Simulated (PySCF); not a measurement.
# C₅H₅B: core binding energies at several levels of theory, part 3 of 4

PySCF 2.14.0. Atoms count from 0. Earlier steps stand in the parts before.

## Step 7: Core-electron binding energies: HF, X2C

The job: settings as JSON, then the geometry in Å.

```
{"job": {"kind": "xps", "xc": "HF"}, "charge": 0, "multiplicity": 1}
C      3.463502    -0.607758     0.317257
C      2.486541     0.106695     0.166373
B      1.291068     1.024002    -0.023488
C     -0.118893     0.491083    -0.062828
C     -1.270512     0.081268    -0.096277
C     -2.630050    -0.415044    -0.140007
H      4.321284    -1.242728     0.450301
H      1.484217     2.212387    -0.145134
H     -2.825568    -0.890969    -1.114596
H     -3.365734     0.392666    -0.004346
H     -2.797630    -1.177353     0.637022
```

Level: delta-SCF UKS HF, pcX-2 on the ionised atom, pcseg-1 elsewhere, spin-free X2C.

Output:

```text
ground state, core basis on atom 0 (C), 140 functions
  cycle   1  E = -216.79409088  |g| = 4.48e-01
  cycle   2  E = -216.86508586  |g| = 2.02e-01
  cycle   3  E = -216.87417678  |g| = 1.07e-01
  cycle   4  E = -216.87766717  |g| = 2.21e-02
  cycle   5  E = -216.87783284  |g| = 5.64e-03
  cycle   6  E = -216.87785721  |g| = 3.09e-03
  cycle   7  E = -216.87786618  |g| = 1.64e-03
  cycle   8  E = -216.87787009  |g| = 7.04e-04
  cycle   9  E = -216.87787108  |g| = 2.57e-04
  E(ground) = -216.87787108 Eh
hole in C 1s of atom 0
  cycle   1  E = -205.62497516  |g| = 1.48e+00
  cycle   2  E = -205.85963294  |g| = 9.77e-01
  cycle   3  E = -206.17815335  |g| = 2.07e-01
  cycle   4  E = -206.19725248  |g| = 5.98e-02
  cycle   5  E = -206.19995393  |g| = 3.04e-02
  cycle   6  E = -206.20152874  |g| = 2.68e-02
  cycle   7  E = -206.20420607  |g| = 2.45e-02
  cycle   8  E = -206.20951816  |g| = 1.98e-02
  cycle   9  E = -206.21281333  |g| = 1.29e-02
  cycle  10  E = -206.21281129  |g| = 7.52e-03
  cycle  11  E = -206.21306646  |g| = 2.01e-03
  cycle  12  E = -206.21306941  |g| = 2.30e-03
  cycle  13  E = -206.21310104  |g| = 1.35e-03
  cycle  14  E = -206.21311623  |g| = 1.23e-03
  cycle  15  E = -206.21313815  |g| = 9.41e-04
  cycle  16  E = -206.21315346  |g| = 7.66e-04
  cycle  17  E = -206.21316212  |g| = 5.92e-04
  cycle  18  E = -206.21316775  |g| = 4.41e-04
  E(ion) = -206.21316775 Eh   <S^2> = 1.2545   hole on atom = 1.000   binding energy = 290.201 eV
ground state, core basis on atom 1 (C), 140 functions
  cycle   1  E = -216.87847160  |g| = 2.60e-02
  cycle   2  E = -216.87852884  |g| = 7.74e-03
  cycle   3  E = -216.87853852  |g| = 5.50e-03
  cycle   4  E = -216.87854572  |g| = 5.19e-04
  cycle   5  E = -216.87854579  |g| = 3.05e-04
  E(ground) = -216.87854579 Eh
hole in C 1s of atom 1
  cycle   1  E = -205.65083055  |g| = 1.49e+00
  cycle   2  E = -205.87161414  |g| = 9.68e-01
  cycle   3  E = -206.18594115  |g| = 2.32e-01
  cycle   4  E = -206.20901813  |g| = 5.67e-02
  cycle   5  E = -206.21147615  |g| = 2.87e-02
  cycle   6  E = -206.21291432  |g| = 2.64e-02
  cycle   7  E = -206.21548467  |g| = 2.46e-02
  cycle   8  E = -206.22153848  |g| = 2.00e-02
  cycle   9  E = -206.22444752  |g| = 1.70e-02
  cycle  10  E = -206.22417272  |g| = 1.40e-02
  cycle  11  E = -206.22525531  |g| = 2.94e-03
  cycle  12  E = -206.22530681  |g| = 1.26e-03
  cycle  13  E = -206.22531548  |g| = 1.06e-03
  cycle  14  E = -206.22532354  |g| = 8.42e-04
  cycle  15  E = -206.22533257  |g| = 6.45e-04
  cycle  16  E = -206.22533764  |g| = 5.64e-04
  cycle  17  E = -206.22533993  |g| = 6.03e-04
  cycle  18  E = -206.22534344  |g| = 4.43e-04
  E(ion) = -206.22534344 Eh   <S^2> = 1.2673   hole on atom = 1.000   binding energy = 289.888 eV
ground state, core basis on atom 2 (B), 140 functions
  cycle   1  E = -216.86680603  |g| = 2.28e-02
  cycle   2  E = -216.86687363  |g| = 4.54e-03
  cycle   3  E = -216.86687920  |g| = 2.62e-03
  cycle   4  E = -216.86688086  |g| = 5.49e-04
  cycle   5  E = -216.86688100  |g| = 2.35e-04
  E(ground) = -216.86688100 Eh
hole in B 1s of atom 2
  cycle   1  E = -209.23136598  |g| = 1.15e+00
  cycle   2  E = -209.40225310  |g| = 6.91e-01
  cycle   3  E = -209.61293668  |g| = 2.34e-01
  cycle   4  E = -209.64104075  |g| = 5.36e-02
  cycle   5  E = -209.64287581  |g| = 1.81e-02
  cycle   6  E = -209.64353009  |g| = 1.22e-02
  cycle   7  E = -209.64416616  |g| = 9.50e-03
  cycle   8  E = -209.64475688  |g| = 8.59e-03
  cycle   9  E = -209.64529377  |g| = 8.63e-03
  cycle  10  E = -209.64552392  |g| = 8.65e-03
  cycle  11  E = -209.64526599  |g| = 8.54e-03
  cycle  12  E = -209.64488506  |g| = 7.83e-03
  cycle  13  E = -209.64458652  |g| = 5.81e-03
  cycle  14  E = -209.64459933  |g| = 3.90e-03
  cycle  15  E = -209.64461287  |g| = 2.82e-03
  cycle  16  E = -209.64460602  |g| = 2.53e-03
  cycle  17  E = -209.64462597  |g| = 1.73e-03
  cycle  18  E = -209.64464055  |g| = 1.34e-03
  cycle  19  E = -209.64464718  |g| = 1.27e-03
  cycle  20  E = -209.64465719  |g| = 1.02e-03
  cycle  21  E = -209.64466663  |g| = 7.61e-04
  cycle  22  E = -209.64467097  |g| = 4.97e-04
  E(ion) = -209.64467097 Eh   <S^2> = 0.9608   hole on atom = 1.000   binding energy = 196.526 eV
ground state, core basis on atom 3 (C), 140 functions
  cycle   1  E = -216.87901007  |g| = 2.99e-02
  cycle   2  E = -216.87911795  |g| = 4.29e-03
  cycle   3  E = -216.87912335  |g| = 2.55e-03
  cycle   4  E = -216.87912491  |g| = 6.17e-04
  cycle   5  E = -216.87912506  |g| = 2.62e-04
  E(ground) = -216.87912506 Eh
hole in C 1s of atom 3
  cycle   1  E = -205.66339383  |g| = 1.49e+00
  cycle   2  E = -205.90180126  |g| = 9.59e-01
  cycle   3  E = -206.21070516  |g| = 2.17e-01
  cycle   4  E = -206.23075724  |g| = 6.00e-02
  cycle   5  E = -206.23320612  |g| = 2.61e-02
  cycle   6  E = -206.23454142  |g| = 2.34e-02
  cycle   7  E = -206.23648278  |g| = 2.03e-02
  cycle   8  E = -206.24058257  |g| = 1.45e-02
  cycle   9  E = -206.24206014  |g| = 4.82e-03
  cycle  10  E = -206.24205630  |g| = 2.73e-03
  cycle  11  E = -206.24208270  |g| = 1.07e-03
  cycle  12  E = -206.24208491  |g| = 7.84e-04
  cycle  13  E = -206.24208762  |g| = 5.00e-04
  E(ion) = -206.24208762 Eh   <S^2> = 1.1130   hole on atom = 1.000   binding energy = 289.449 eV
ground state, core basis on atom 4 (C), 140 functions
  cycle   1  E = -216.88005582  |g| = 2.76e-02
  cycle   2  E = -216.88012684  |g| = 1.03e-02
  cycle   3  E = -216.88014593  |g| = 5.87e-03
  cycle   4  E = -216.88015416  |g| = 5.26e-04
  cycle   5  E = -216.88015424  |g| = 2.99e-04
  E(ground) = -216.88015424 Eh
hole in C 1s of atom 4
  cycle   1  E = -205.62250019  |g| = 1.50e+00
  cycle   2  E = -205.81824127  |g| = 1.03e+00
  cycle   3  E = -206.17445979  |g| = 2.27e-01
  cycle   4  E = -206.19691604  |g| = 6.62e-02
  cycle   5  E = -206.20004725  |g| = 3.11e-02
  cycle   6  E = -206.20178491  |g| = 2.80e-02
  cycle   7  E = -206.20437021  |g| = 2.64e-02
  cycle   8  E = -206.20912543  |g| = 2.36e-02
  cycle   9  E = -206.21397533  |g| = 2.59e-02
  cycle  10  E = -206.21469025  |g| = 1.21e-02
  cycle  11  E = -206.21551942  |g| = 1.92e-03
  cycle  12  E = -206.21553384  |g| = 1.63e-03
  cycle  13  E = -206.21554825  |g| = 1.42e-03
  cycle  14  E = -206.21556317  |g| = 1.22e-03
  cycle  15  E = -206.21558013  |g| = 1.18e-03
  cycle  16  E = -206.21560715  |g| = 9.37e-04
  cycle  17  E = -206.21562538  |g| = 8.06e-04
  cycle  18  E = -206.21563612  |g| = 6.87e-04
  cycle  19  E = -206.21564548  |g| = 5.60e-04
  cycle  20  E = -206.21565287  |g| = 3.10e-04
  E(ion) = -206.21565287 Eh   <S^2> = 1.3305   hole on atom = 1.000   binding energy = 290.196 eV
ground state, core basis on atom 5 (C), 140 functions
  cycle   1  E = -216.87407586  |g| = 2.42e-02
  cycle   2  E = -216.87412766  |g| = 5.20e-03
  cycle   3  E = -216.87413284  |g| = 3.51e-03
  cycle   4  E = -216.87413576  |g| = 6.46e-04
  cycle   5  E = -216.87413590  |g| = 2.59e-04
  E(ground) = -216.87413590 Eh
hole in C 1s of atom 5
  cycle   1  E = -205.60698377  |g| = 1.49e+00
  cycle   2  E = -205.96468441  |g| = 7.34e-01
  cycle   3  E = -206.14225289  |g| = 1.41e-01
  cycle   4  E = -206.14991409  |g| = 6.37e-02
  cycle   5  E = -206.15202020  |g| = 1.71e-02
  cycle   6  E = -206.15245321  |g| = 1.11e-02
  cycle   7  E = -206.15269888  |g| = 5.99e-03
  cycle   8  E = -206.15279366  |g| = 3.23e-03
  cycle   9  E = -206.15282353  |g| = 2.72e-03
  cycle  10  E = -206.15285284  |g| = 2.62e-03
  cycle  11  E = -206.15294483  |g| = 2.37e-03
  cycle  12  E = -206.15315388  |g| = 1.59e-03
  cycle  13  E = -206.15323696  |g| = 9.70e-04
  cycle  14  E = -206.15323955  |g| = 7.85e-04
  cycle  15  E = -206.15324803  |g| = 5.64e-04
  cycle  16  E = -206.15325149  |g| = 4.49e-04
  E(ion) = -206.15325149 Eh   <S^2> = 0.8468   hole on atom = 1.000   binding energy = 291.730 eV
```

Run time: 27 s. Hardware: 1 thread of Arm Neoverse V1, shared host; peak memory 0.51 GiB.

Binding energies by hole, beside the orbital energy of the ground state; the difference holds orbital relaxation and, for a density functional, its self-interaction error:

| hole | stands for | environment | ΔSCF (eV) | −ε (eV) | ⟨S²⟩ |
| --- | --- | --- | --- | --- | --- |
| C1s on C0 | C0 | terminal alkyne carbon | 290.20 (doubtful) | 306.2 | 1.254 |
| C1s on C1 | C1 | alkyne carbon | 289.89 (doubtful) | 305.5 | 1.267 |
| B1s on B2 | B2 | boron bonded to 2 C, H | 196.53 (doubtful) | 207.8 | 0.961 |
| C1s on C3 | C3 | alkyne carbon | 289.45 (doubtful) | 305.2 | 1.113 |
| C1s on C4 | C4 | alkyne carbon | 290.20 (doubtful) | 306.3 | 1.330 |
| C1s on C5 | C5 | propargylic methyl carbon | 291.73 | 306.6 | 0.847 |

Doubtful: the ion did not converge, its hole moved, or its ⟨S²⟩ is well above 0.75.

## Step 8: Core holes by ΔSCF: SCAN, X2C

Same as in step 7 but for these lines:

```diff
@@ -1,2 +1,2 @@
-{"job": {"kind": "xps", "xc": "HF"}, "charge": 0, "multiplicity": 1}
+{"job": {"kind": "xps", "basis": "pcX-1"}, "charge": 0, "multiplicity": 1}
 C      3.463502    -0.607758     0.317257
```

Level: delta-SCF UKS SCAN, pcX-1 on the ionised atom, pcseg-1 elsewhere, spin-free X2C.

Output:

```text
ground state, core basis on atom 0 (C), 119 functions
  cycle   1  E = -218.11163227  |g| = 5.08e-01
  cycle   2  E = -218.00838162  |g| = 7.62e-01
  cycle   3  E = -218.13935816  |g| = 4.06e-01
  cycle   4  E = -218.18558580  |g| = 3.08e-02
  cycle   5  E = -218.18585905  |g| = 1.25e-02
  cycle   6  E = -218.18590152  |g| = 5.76e-03
  cycle   7  E = -218.18590653  |g| = 4.07e-03
  cycle   8  E = -218.18591059  |g| = 1.28e-03
  cycle   9  E = -218.18591199  |g| = 2.75e-04
  E(ground) = -218.19471491 Eh
hole in C 1s of atom 0
  cycle   1  E = -206.93013353  |g| = 1.50e+00
  cycle   2  E = -202.38403680  |g| = 2.54e+00
  cycle   3  E = -204.48104239  |g| = 1.92e+00
  cycle   4  E = -207.43867853  |g| = 3.44e-01
  cycle   5  E = -207.35396094  |g| = 5.69e-01
  cycle   6  E = -207.50553687  |g| = 1.03e-01
  cycle   7  E = -207.51018571  |g| = 6.56e-02
  cycle   8  E = -207.51249275  |g| = 3.63e-02
  cycle   9  E = -207.51329412  |g| = 1.03e-02
  cycle  10  E = -207.51356723  |g| = 6.51e-03
  cycle  11  E = -207.51367933  |g| = 4.52e-03
  cycle  12  E = -207.51370883  |g| = 1.81e-03
  cycle  13  E = -207.51371300  |g| = 6.29e-04
  cycle  14  E = -207.51371367  |g| = 3.12e-04
  E(ion) = -207.52176668 Eh   <S^2> = 0.8599   hole on atom = 1.000   binding energy = 290.426 eV
ground state, core basis on atom 1 (C), 119 functions
  cycle   1  E = -218.18447260  |g| = 6.34e-02
  cycle   2  E = -218.17690727  |g| = 1.77e-01
  cycle   3  E = -218.18535788  |g| = 1.64e-02
  cycle   4  E = -218.18540437  |g| = 1.16e-02
  cycle   5  E = -218.18543883  |g| = 3.58e-03
  cycle   6  E = -218.18544238  |g| = 5.41e-04
  cycle   7  E = -218.18544306  |g| = 1.39e-04
  E(ground) = -218.19446326 Eh
hole in C 1s of atom 1
  cycle   1  E = -206.94819690  |g| = 1.50e+00
  cycle   2  E = -202.85500716  |g| = 2.55e+00
  cycle   3  E = -205.88886492  |g| = 1.51e+00
  cycle   4  E = -207.47728700  |g| = 2.24e-01
  cycle   5  E = -207.48888383  |g| = 2.07e-01
  cycle   6  E = -207.51588119  |g| = 4.37e-02
  cycle   7  E = -207.51663543  |g| = 4.08e-02
  cycle   8  E = -207.51755606  |g| = 1.39e-02
  cycle   9  E = -207.51778986  |g| = 1.34e-02
  cycle  10  E = -207.51802073  |g| = 8.60e-03
  cycle  11  E = -207.51816984  |g| = 5.06e-03
  cycle  12  E = -207.51820492  |g| = 1.58e-03
  cycle  13  E = -207.51820966  |g| = 7.68e-04
  cycle  14  E = -207.51821123  |g| = 3.26e-04
  E(ion) = -207.52592844 Eh   <S^2> = 0.8759   hole on atom = 1.000   binding energy = 290.306 eV
ground state, core basis on atom 2 (B), 119 functions
  cycle   1  E = -218.18099852  |g| = 4.15e-02
  cycle   2  E = -218.17832674  |g| = 1.04e-01
  cycle   3  E = -218.18128284  |g| = 1.73e-02
  cycle   4  E = -218.18134790  |g| = 9.53e-03
  cycle   5  E = -218.18136712  |g| = 4.17e-03
  cycle   6  E = -218.18137210  |g| = 4.04e-04
  E(ground) = -218.19072788 Eh
hole in B 1s of atom 2
  cycle   1  E = -210.55711351  |g| = 1.17e+00
  cycle   2  E = -209.04988826  |g| = 1.87e+00
  cycle   3  E = -210.62962339  |g| = 7.49e-01
  cycle   4  E = -210.87199791  |g| = 4.40e-01
  cycle   5  E = -210.96100908  |g| = 1.74e-01
  cycle   6  E = -210.97205408  |g| = 1.03e-01
  cycle   7  E = -210.97891052  |g| = 5.17e-02
  cycle   8  E = -210.98110781  |g| = 2.05e-02
  cycle   9  E = -210.98142295  |g| = 1.26e-02
  cycle  10  E = -210.98161030  |g| = 8.07e-03
  cycle  11  E = -210.98171911  |g| = 4.33e-03
  cycle  12  E = -210.98176640  |g| = 2.85e-03
  cycle  13  E = -210.98178016  |g| = 1.55e-03
  cycle  14  E = -210.98178734  |g| = 8.32e-04
  cycle  15  E = -210.98179189  |g| = 6.34e-04
  cycle  16  E = -210.98179530  |g| = 3.11e-04
  E(ion) = -210.99224263 Eh   <S^2> = 0.9110   hole on atom = 1.000   binding energy = 195.881 eV
ground state, core basis on atom 3 (C), 119 functions
  cycle   1  E = -218.18549272  |g| = 3.60e-02
  cycle   2  E = -218.18424982  |g| = 7.72e-02
  cycle   3  E = -218.18567948  |g| = 1.77e-02
  cycle   4  E = -218.18576284  |g| = 7.09e-03
  cycle   5  E = -218.18576923  |g| = 4.85e-03
  cycle   6  E = -218.18577676  |g| = 5.90e-04
  cycle   7  E = -218.18577642  |g| = 8.20e-05
  E(ground) = -218.19503344 Eh
hole in C 1s of atom 3
  cycle   1  E = -206.95636934  |g| = 1.51e+00
  cycle   2  E = -205.55182615  |g| = 2.09e+00
  cycle   3  E = -207.18126446  |g| = 8.02e-01
  cycle   4  E = -207.34587775  |g| = 5.65e-01
  cycle   5  E = -207.50684008  |g| = 2.22e-01
  cycle   6  E = -207.53196347  |g| = 7.30e-02
  cycle   7  E = -207.53450585  |g| = 3.40e-02
  cycle   8  E = -207.53526175  |g| = 1.14e-02
  cycle   9  E = -207.53547074  |g| = 6.35e-03
  cycle  10  E = -207.53557859  |g| = 4.56e-03
  cycle  11  E = -207.53562191  |g| = 2.09e-03
  cycle  12  E = -207.53562864  |g| = 7.21e-04
  cycle  13  E = -207.53563036  |g| = 3.68e-04
  E(ion) = -207.54314985 Eh   <S^2> = 0.8323   hole on atom = 1.000   binding energy = 289.853 eV
ground state, core basis on atom 4 (C), 119 functions
  cycle   1  E = -218.18403020  |g| = 6.54e-02
  cycle   2  E = -218.17589391  |g| = 1.85e-01
  cycle   3  E = -218.18494076  |g| = 1.83e-02
  cycle   4  E = -218.18501326  |g| = 1.05e-02
  cycle   5  E = -218.18503815  |g| = 4.53e-03
  cycle   6  E = -218.18504583  |g| = 6.11e-04
  cycle   7  E = -218.18504546  |g| = 1.84e-04
  E(ground) = -218.19432579 Eh
hole in C 1s of atom 4
  cycle   1  E = -206.92083611  |g| = 1.51e+00
  cycle   2  E = -201.84720005  |g| = 2.69e+00
  cycle   3  E = -202.55334260  |g| = 2.19e+00
  cycle   4  E = -207.41019470  |g| = 4.13e-01
  cycle   5  E = -207.17063528  |g| = 8.11e-01
  cycle   6  E = -207.50221806  |g| = 8.33e-02
  cycle   7  E = -207.50159103  |g| = 9.12e-02
  cycle   8  E = -207.50607824  |g| = 3.01e-02
  cycle   9  E = -207.50677666  |g| = 1.05e-02
  cycle  10  E = -207.50707300  |g| = 6.43e-03
  cycle  11  E = -207.50723544  |g| = 3.55e-03
  cycle  12  E = -207.50726060  |g| = 1.45e-03
  cycle  13  E = -207.50726433  |g| = 8.26e-04
  cycle  14  E = -207.50726591  |g| = 4.18e-04
  E(ion) = -207.51529567 Eh   <S^2> = 0.8739   hole on atom = 1.000   binding energy = 290.591 eV
ground state, core basis on atom 5 (C), 119 functions
  cycle   1  E = -218.18394060  |g| = 4.57e-02
  cycle   2  E = -218.18208051  |g| = 9.28e-02
  cycle   3  E = -218.18420436  |g| = 2.87e-02
  cycle   4  E = -218.18442217  |g| = 5.92e-03
  cycle   5  E = -218.18442019  |g| = 6.43e-03
  cycle   6  E = -218.18443214  |g| = 5.10e-04
  cycle   7  E = -218.18443216  |g| = 1.23e-04
  E(ground) = -218.19253150 Eh
hole in C 1s of atom 5
  cycle   1  E = -206.90543877  |g| = 1.50e+00
  cycle   2  E = -202.32282554  |g| = 2.96e+00
  cycle   3  E = -206.36053838  |g| = 1.15e+00
  cycle   4  E = -207.29214070  |g| = 5.55e-01
  cycle   5  E = -207.40007355  |g| = 2.97e-01
  cycle   6  E = -207.42530571  |g| = 2.35e-01
  cycle   7  E = -207.45295937  |g| = 1.10e-01
  cycle   8  E = -207.45885201  |g| = 3.62e-02
  cycle   9  E = -207.45954914  |g| = 8.31e-03
  cycle  10  E = -207.45959614  |g| = 3.22e-03
  cycle  11  E = -207.45960964  |g| = 1.81e-03
  cycle  12  E = -207.45961737  |g| = 1.14e-03
  cycle  13  E = -207.45962257  |g| = 7.70e-04
  cycle  14  E = -207.45962764  |g| = 4.25e-04
  E(ion) = -207.46733746 Eh   <S^2> = 0.7698   hole on atom = 1.000   binding energy = 291.847 eV
```

It took 27 s on 1 thread of Arm Neoverse V1, shared host; peak memory 0.51 GiB.

Binding energies by hole, beside the orbital energy of the ground state; the difference holds orbital relaxation and, for a density functional, its self-interaction error:

| hole | stands for | environment | ΔSCF (eV) | −ε (eV) | ⟨S²⟩ |
| --- | --- | --- | --- | --- | --- |
| C1s on C0 | C0 | terminal alkyne carbon | 290.43 (doubtful) | 273.9 | 0.860 |
| C1s on C1 | C1 | alkyne carbon | 290.31 (doubtful) | 273.4 | 0.876 |
| B1s on B2 | B2 | boron bonded to 2 C, H | 195.88 (doubtful) | 180.5 | 0.911 |
| C1s on C3 | C3 | alkyne carbon | 289.85 | 273.2 | 0.832 |
| C1s on C4 | C4 | alkyne carbon | 290.59 (doubtful) | 274.1 | 0.874 |
| C1s on C5 | C5 | propargylic methyl carbon | 291.85 | 274.6 | 0.770 |

Doubtful: the ion did not converge, its hole moved, or its ⟨S²⟩ is well above 0.75.

[end of part 3 of 4]
